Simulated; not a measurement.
**BeSnSb2 (II-IV-V2 ordering on zincblende lattice): optics runs under varied settings**

Aim: run 2 optics inputs for BeSnSb2 (II-IV-V2 ordering on zincblende lattice) as typed, and read from each log whether it ends well.

Computed with an electronic-structure code (plane waves, PAW; the settings change from run to run, as each input shows, unless a step's input says otherwise).

2 further runs of the same task are left out: 2 that didn't finish. Runs told in other sessions of the task aren't counted.

**1. The system as given**

Symmetry: P-4m2, No. 115, tetragonal system. Conventional cell: a = 4.326 Å, b = 4.326 Å, c = 6.062 Å, α = 90.00°, β = 90.00°, γ = 90.00°. Be (site symmetry -4m2) has 4 Sb at 2.49 Å in its first shell of neighbours. Sb (site symmetry 2mm) has 2 Be at 2.49 Å and 2 Sn at 2.81 Å in its first shell of neighbours. Sn (site symmetry -4m2) has 4 Sb at 2.81 Å in its first shell of neighbours.

As a file:

```cif
data_structure
_symmetry_space_group_name_H-M 'P 1'
_symmetry_Int_Tables_number 1
_cell_length_a 4.3264
_cell_length_b 4.3264
_cell_length_c 6.0624
_cell_angle_alpha 90.000
_cell_angle_beta 90.000
_cell_angle_gamma 90.000
_cell_volume 113.47
loop_
_atom_site_label
_atom_site_type_symbol
_atom_site_fract_x
_atom_site_fract_y
_atom_site_fract_z
_atom_site_occupancy
Be1 Be 0.00000 0.00000 0.00000 1
Sb1 Sb 0.00000 0.50000 0.20359 1
Sn1 Sn 0.50000 0.50000 0.50000 1
Sb2 Sb 0.50000 0.00000 0.79641 1
```

The cell was relaxed beforehand with r2SCAN; those runs aren't shown. No run includes spin-orbit coupling, which matters for Sb, Sn.

For scale, an earlier run with the standard settings (PBE, 4×4×4, gaussian width 0.1 eV, scissors 0 eV) gave tallest peak of ε₂: 23.0 at 2.90 eV.

**2. Try 1**

The input, input.yaml:

```yaml
crystal:
  lattice:
    - [4.3263947177, 0.0, 0.0]
    - [0.0, 4.3263947177, 0.0]
    - [0.0, 0.0, 6.0624185569]
  atoms:
    - { symbol: Be, position: [0.0, 0.0, 0.0] }
    - { symbol: Sb, position: [0.0, 0.5, 0.2035949253] }
    - { symbol: Sn, position: [0.5, 0.5, 0.5] }
    - { symbol: Sb, position: [0.5, 0.0, 0.7964050747] }
kpoints:
  mp_grid: { grid: [4, 4, 2] }
hamiltonian:
  xc: r2scan
scf:
  occupations: { method: fermi_dirac, width: 0.02 }
output:
  optics:
    e_range: [0, 10]
    de: 0.1
    sigma: 0.05
    scissors: 0
    scheme: fermi_dirac
    drude_damping: 0.1
    bands: auto
    kdotp_interpolation: "off"
```

On the command line:

```
dft run input.yaml --threads 4 --pin off --max-ram 3686MiB --backend cpu --events-out ev --progress --plain --runs-dir out
```

Standard output, cut to the lines that bear on the results:

```text
Warning: RAYON_NUM_THREADS=4 ignored (pool sized by the plan → 4); use --threads N
[...]
Pseudopotentials: kind: paw
Pseudopotential: Be, paw, valence charge 2, recommended cutoff 500 eV (meta_gga), Be.paw
Pseudopotential: Sb, paw, valence charge 15, recommended cutoff 500 eV (meta_gga), Sb.paw
Pseudopotential: Sn, paw, valence charge 14, recommended cutoff 500 eV (meta_gga), Sn.paw
Functional definition: r2SCAN
[...]
Crystal: 4 atoms, lattice volume = 113.474 Å³
Basis set: ecut = 500 eV, 2879 PW (Γ), exchange–correlation on 128×128×180 points (64 copies of the dense FFT grid, shifted against one another)
Bands: 28, of which v1, the nominal top of the filled ones, is band 23 counted from 1 (22 counted from 0)
Symmetry: 8 space group operations
Space group: P-4m2 (ITA 115), of the structure as read, at distance tolerance 4.8e-5 Å
k-points: 12 of 32
[...]
SCF iter   1: F=—  HF=-19130.204206 eV  |F-HF|=—  |Δ(HF+E_count)|=         —  Δρ=5.02e-3  dr2=1.94e-2  dr2_τ=2.08e-2  ethr=1.77e-3  ⟨swp⟩=8.2  Hψ=1682  notcnv=0
[...]
SCF iter   9: F=-19130.232983 eV  HF=-19130.232983 eV  |F-HF|=0.00e0  |Δ(HF+E_count)|=  1.82e-10  Δρ=6.48e-8  dr2=4.37e-12  dr2_τ=1.31e-13  ethr=1.00e-12  ⟨swp⟩=8.1  Hψ=1183  notcnv=0
[...]
NSCF: frozen V_eff on 12 k-points
SCF converged after 9 iterations
Free energy (F): -19130.232983 eV
[...]
E sigma→0 (E₀):  -19130.231955 eV
Entropy (-TS):   -0.002055 eV (-0.514 meV/atom)
Fermi energy:    7.584669 eV
[...]
--- Band table (eV; the first three rows and the last of 12) ---
[...]
```

Wall time 16 s (4 threads of Arm Neoverse V1, shared host); peak memory 0.86 GiB.

The run ended without an error, but left no usable result. The cause: the result files are incomplete. Its numbers aren't used.

**3. Try 2**

input.yaml, as its differences from that of step 2:

```diff
@@ -13,3 +13,3 @@
 hamiltonian:
-  xc: r2scan
+  xc: pbesol
 scf:
@@ -18,9 +18,8 @@
   optics:
-    e_range: [0, 10]
-    de: 0.1
-    sigma: 0.05
+    e_range: [0, 6]
+    de: 0.2
+    sigma: 0.03
     scissors: 0
-    scheme: fermi_dirac
+    scheme: gaussian
     drude_damping: 0.1
-    bands: auto
-    kdotp_interpolation: "off"
+    bands: scf
```

On the command line:

```
dft run input.yaml --threads 4 --pin off --max-ram 3686MiB --backend cpu --events-out ev --progress --plain --runs-dir out
```

Standard output:

```text
Warning: RAYON_NUM_THREADS=4 ignored (pool sized by the plan → 4); use --threads N
Engine: dft, aarch64-unknown-linux-gnu
[... 1 set-up line as earlier in the session ...]
Pseudopotential: Be, paw, valence charge 2, recommended cutoff 420 eV (normal), Be.paw
Pseudopotential: Sb, paw, valence charge 15, recommended cutoff 420 eV (normal), Sb.paw
Pseudopotential: Sn, paw, valence charge 14, recommended cutoff 420 eV (normal), Sn.paw
Functional definition: PBEsol
  exchange = pbesol_x
  correlation = pbesol_c
Crystal: 4 atoms, lattice volume = 113.474 Å³
Basis set: ecut = 420 eV, 2205 PW (Γ)
Bands: 28, of which v1, the nominal top of the filled ones, is band 23 counted from 1 (22 counted from 0)
[... 2 set-up lines as earlier in the session ...]
k-points: 12 of 32
Non-local potential: Be, projectors of the file, l = 0: 2, l = 1: 2, l = 2: 1
Non-local potential: Sb, projectors of the file, l = 0: 2, l = 1: 2, l = 2: 2, l = 3: 2
Non-local potential: Sn, projectors of the file, l = 0: 2, l = 1: 2, l = 2: 2, l = 3: 2
PAW form: soft (Blöchl's): semilocal exchange-correlation on the pseudo side does not see the compensation charge
PAW frozen core: Be, regenerated for the run's functional, and the local potential with it (the file was generated under x = pbe(κ = 0.804, μ = 0.2195149727645171), c = pbe(β = 0.06672455060314922))
PAW frozen core: Sb, regenerated for the run's functional, and the local potential with it (the file was generated under x = pbe(κ = 0.804, μ = 0.2195149727645171), c = pbe(β = 0.06672455060314922))
PAW frozen core: Sn, regenerated for the run's functional, and the local potential with it (the file was generated under x = pbe(κ = 0.804, μ = 0.2195149727645171), c = pbe(β = 0.06672455060314922))
PAW one-centre angular grid: Be, 110 points (default); XC on 64 Gauss nodes
PAW one-centre angular grid: Sb, 590 points (default); XC on 64 Gauss nodes
PAW one-centre angular grid: Sn, 590 points (default); XC on 64 Gauss nodes
Initial density: superposition of atomic densities (neutral atoms: chi_scale 0, normalization atom), corrected by the library's trained network
Initial wavefunctions: pseudopotential atomic-orbital guess
Functional: x = pbesol(κ = 0.804, μ = 0.12345679012345678), c = pbesol(β = 0.046)
SCF iter   1: F=—  HF=-18856.017218 eV  |F-HF|=—  |Δ(HF+E_count)|=         —  Δρ=3.01e-3  dr2=1.39e-2  ethr=1.77e-3  ⟨swp⟩=8.3  Hψ=1673  notcnv=0
preconditioner: auto → LDOS  [insulator: Δε(μ)=0.239 eV  Ē_g=7.760 eV  σ=0.020 eV  W_gap=0.51  n_scr=28 (ndim 8)  ℏωp=13.9 eV  f_vac=0.041  D(μ)=1.60/eV (n_scr^D=6)  ε∞_Penn≈4.2  β→1.0]
SCF iter   2: F=—  HF=-18856.011235 eV  |F-HF|=—  |Δ(HF+E_count)|=   5.98e-3  Δρ=1.19e-3  dr2=2.22e-3  ethr=3.01e-5  ⟨swp⟩=3.0  Hψ=804  notcnv=0  defer=9
SCF iter   3: F=—  HF=-18856.010522 eV  |F-HF|=—  |Δ(HF+E_count)|=   7.13e-4  Δρ=3.41e-4  dr2=2.00e-4  ethr=4.82e-6  ⟨swp⟩=2.0  Hψ=654  notcnv=0  defer=9
SCF iter   4: F=—  HF=-18856.010477 eV  |F-HF|=—  |Δ(HF+E_count)|=   4.48e-5  Δρ=1.28e-4  dr2=3.40e-5  ethr=4.35e-7  ⟨swp⟩=2.0  Hψ=603  notcnv=0  defer=9
SCF iter   5: F=—  HF=-18856.010472 eV  |F-HF|=—  |Δ(HF+E_count)|=   5.24e-6  Δρ=3.39e-5  dr2=1.46e-6  ethr=7.39e-8  ⟨swp⟩=2.0  Hψ=603  notcnv=0  defer=9
SCF iter   6: F=—  HF=-18856.010467 eV  |F-HF|=—  |Δ(HF+E_count)|=   4.79e-6  Δρ=1.60e-5  dr2=3.16e-7  ethr=3.17e-9  ⟨swp⟩=2.0  Hψ=483  notcnv=0  defer=9
SCF iter   7: F=—  HF=-18856.010467 eV  |F-HF|=—  |Δ(HF+E_count)|=   9.87e-8  Δρ=2.43e-6  dr2=9.86e-9  ethr=6.88e-10  ⟨swp⟩=2.0  Hψ=603  notcnv=0  defer=9
SCF iter   8: F=—  HF=-18856.010467 eV  |F-HF|=—  |Δ(HF+E_count)|=   7.96e-9  Δρ=4.10e-7  dr2=2.05e-10  ethr=2.14e-11  ⟨swp⟩=2.0  Hψ=423  notcnv=0  defer=9
SCF iter   9: F=—  HF=-18856.010467 eV  |F-HF|=—  |Δ(HF+E_count)|=  1.42e-10  Δρ=1.24e-7  dr2=1.62e-11  ethr=1.00e-12  ⟨swp⟩=2.3  Hψ=604  notcnv=0  defer=9
SCF iter  10: F=-18856.010467 eV  HF=-18856.010467 eV  |F-HF|=3.64e-12  |Δ(HF+E_count)|=  7.28e-12  Δρ=2.35e-8  dr2=4.94e-13  ethr=1.00e-12  ⟨swp⟩=6.2  Hψ=909  notcnv=0
SCF 1 converged in 10 iterations: F = -18856.010467 eV  dr2 = 4.94e-13
Optics k sum: 0 of 12 k-points
[...]
SCF converged after 10 iterations
Free energy (F): -18856.010467 eV
Harris-Foulkes:  -18856.010467 eV  (|F-HF|=3.64e-12)
Internal energy: -18856.008664 eV  (E = F + TS)
E sigma→0 (E₀):  -18856.009565 eV
Entropy (-TS):   -0.001803 eV (-0.451 meV/atom)
Fermi energy:    7.361912 eV
--- Per-component energies (eV) ---
  E_band       = -518.545637
  E_kinetic    = 621.208986
  E_local      = -4768.850549  (includes V_loc(G=0)·N_el)
  E_nonlocal   = 704.430875
  E_hartree    = 2292.272101
  E_xc         = -671.717809
  E_vxc        = -308.500227  (∫ρ·V_xc dr)
  E_paw        = -13125.669308  (= ΣΔE_a)
  E_vpaw       = -1351.378876  (= ΣTr[D̂ρ^β])
  E_aug_tail   = -0.000005  (compensation charges beyond the density's cutoff)
  E_ewald      = -3908.641039
  E_core_change = 0.958085  (= ΣΔE_core)
  E_smearing   = -0.001803  (= −TS)
  E_closure    = -0.000000  (closes the sum)
  Σ components = -18856.010467   (vs F -18856.010467, Δ=0.00e0)
--- Band table (eV; the first three rows and the last of 12) ---
  k-point 0: bands = ["-21.1640", "-21.1640", "-21.1548", "-21.1542", "-21.0668", "-21.0598", "-21.0540", "-21.0540", "-21.0373", "-21.0368", "-14.0130", "-14.0006", "-14.0006", "-13.9793", "-13.9680", "-3.8484", "-1.4170", "0.9469", "4.8541", "4.8541", "6.9935", "7.5895", "7.5895", "7.8399", "9.1556", "9.6227", "9.9999", "9.9999"]
  k-point 1: bands = ["-21.1639", "-21.1639", "-21.1553", "-21.1535", "-21.0661", "-21.0605", "-21.0540", "-21.0540", "-21.0371", "-21.0370", "-14.0130", "-14.0007", "-14.0007", "-13.9790", "-13.9680", "-3.1709", "-2.8358", "2.7743", "4.7753", "5.6217", "5.6217", "5.9892", "5.9892", "8.6965", "8.8005", "10.6829", "10.7096", "12.0574"]
  k-point 2: bands = ["-21.1640", "-21.1639", "-21.1544", "-21.1522", "-21.0667", "-21.0618", "-21.0543", "-21.0531", "-21.0368", "-21.0347", "-14.0117", "-14.0021", "-14.0002", "-13.9781", "-13.9697", "-3.4583", "-1.4840", "1.0562", "3.7686", "5.0519", "5.2401", "6.1159", "7.2369", "8.8399", "9.6745", "10.4329", "10.6582", "11.4801"]
  k-point 11: bands = ["-21.1684", "-21.1593", "-21.1499", "-21.1499", "-21.0655", "-21.0655", "-21.0601", "-21.0491", "-21.0318", "-21.0318", "-14.0146", "-14.0146", "-13.9826", "-13.9757", "-13.9751", "-1.4710", "-1.4710", "0.0191", "3.0076", "3.4190", "4.2635", "4.2635", "4.9850", "10.4399", "11.0467", "11.0467", "11.5000", "12.4316"]
```

It took 19 s on 4 threads of Arm Neoverse V1, shared host; peak memory 0.83 GiB.

From the head of optics.tsv:

```
# eps2_relative_error = 0.0077
# drude_weight_relative_error = 0.3437
# drude_damping_ev = 1e-1
# drude_plasma_energy_squared_ev2(xx yy zz xy xz yz) = 1.064814 1.064814 1.345072 0.000000 -0.000000 0.000000
# drude_plasma_energy_ev(xx yy zz) = 1.031898 1.031898 1.159773
# f_sum_n_eff(xx yy zz) = 13.711842 13.711842 14.006618 of n_electrons = 46.000000
# n_bands = 28
# valid_up_to_ev = 2.454737
```

The dielectric function from optics.tsv (yy equals xx) (narrow peaks fall between the rows), cut at 2.4 eV, above which the bands summed leave lines out:

```tsv
E (eV)	ε₂ xx	ε₂ zz	ε₁ xx	ε₁ zz
0.20	16.52	13.80	-4.93	-9.22
0.40	2.77	2.18	9.76	10.36
0.60	2.72	1.02	15.78	15.37
0.80	3.26	1.15	16.41	18.50
1.00	3.51	2.46	18.09	20.84
1.20	6.03	4.39	20.11	23.18
1.40	7.96	8.16	19.95	24.39
1.60	12.18	15.68	21.59	26.94
1.80	13.92	16.93	15.10	16.91
2.00	13.01	15.21	15.01	15.60
2.20	13.74	14.39	14.64	15.78
2.40	16.33	14.87	15.21	18.52
```

Tallest peaks of ε₂ in the range shown (mean of the periodic axes): 14.9 at 1.80 eV. ε₂ still climbs above these at the end of the range, so the main peak lies higher. The bands are partly filled, so the low end hangs on the mesh and the damping.

**4. How the runs ended**

| try | settings | ended | result | fault | time |
| --- | --- | --- | --- | --- | --- |
| 1 | r2SCAN, 4×4×2, fermi-dirac width 0.05 eV, scissors 0 eV | ended, no usable result |  | the result files are incomplete | 16 s |
| 2 | PBEsol, 4×4×2, gaussian width 0.03 eV, scissors 0 eV | converged | tallest peak of ε₂: not reached: the spectrum is complete only to 2.4 eV (peaks narrower than the grid or mesh resolves) |  | 19 s |

**Reading.** 1 ended, no usable result, 1 converged. These values shouldn't be quoted for the material: the settings weren't chosen for accuracy.
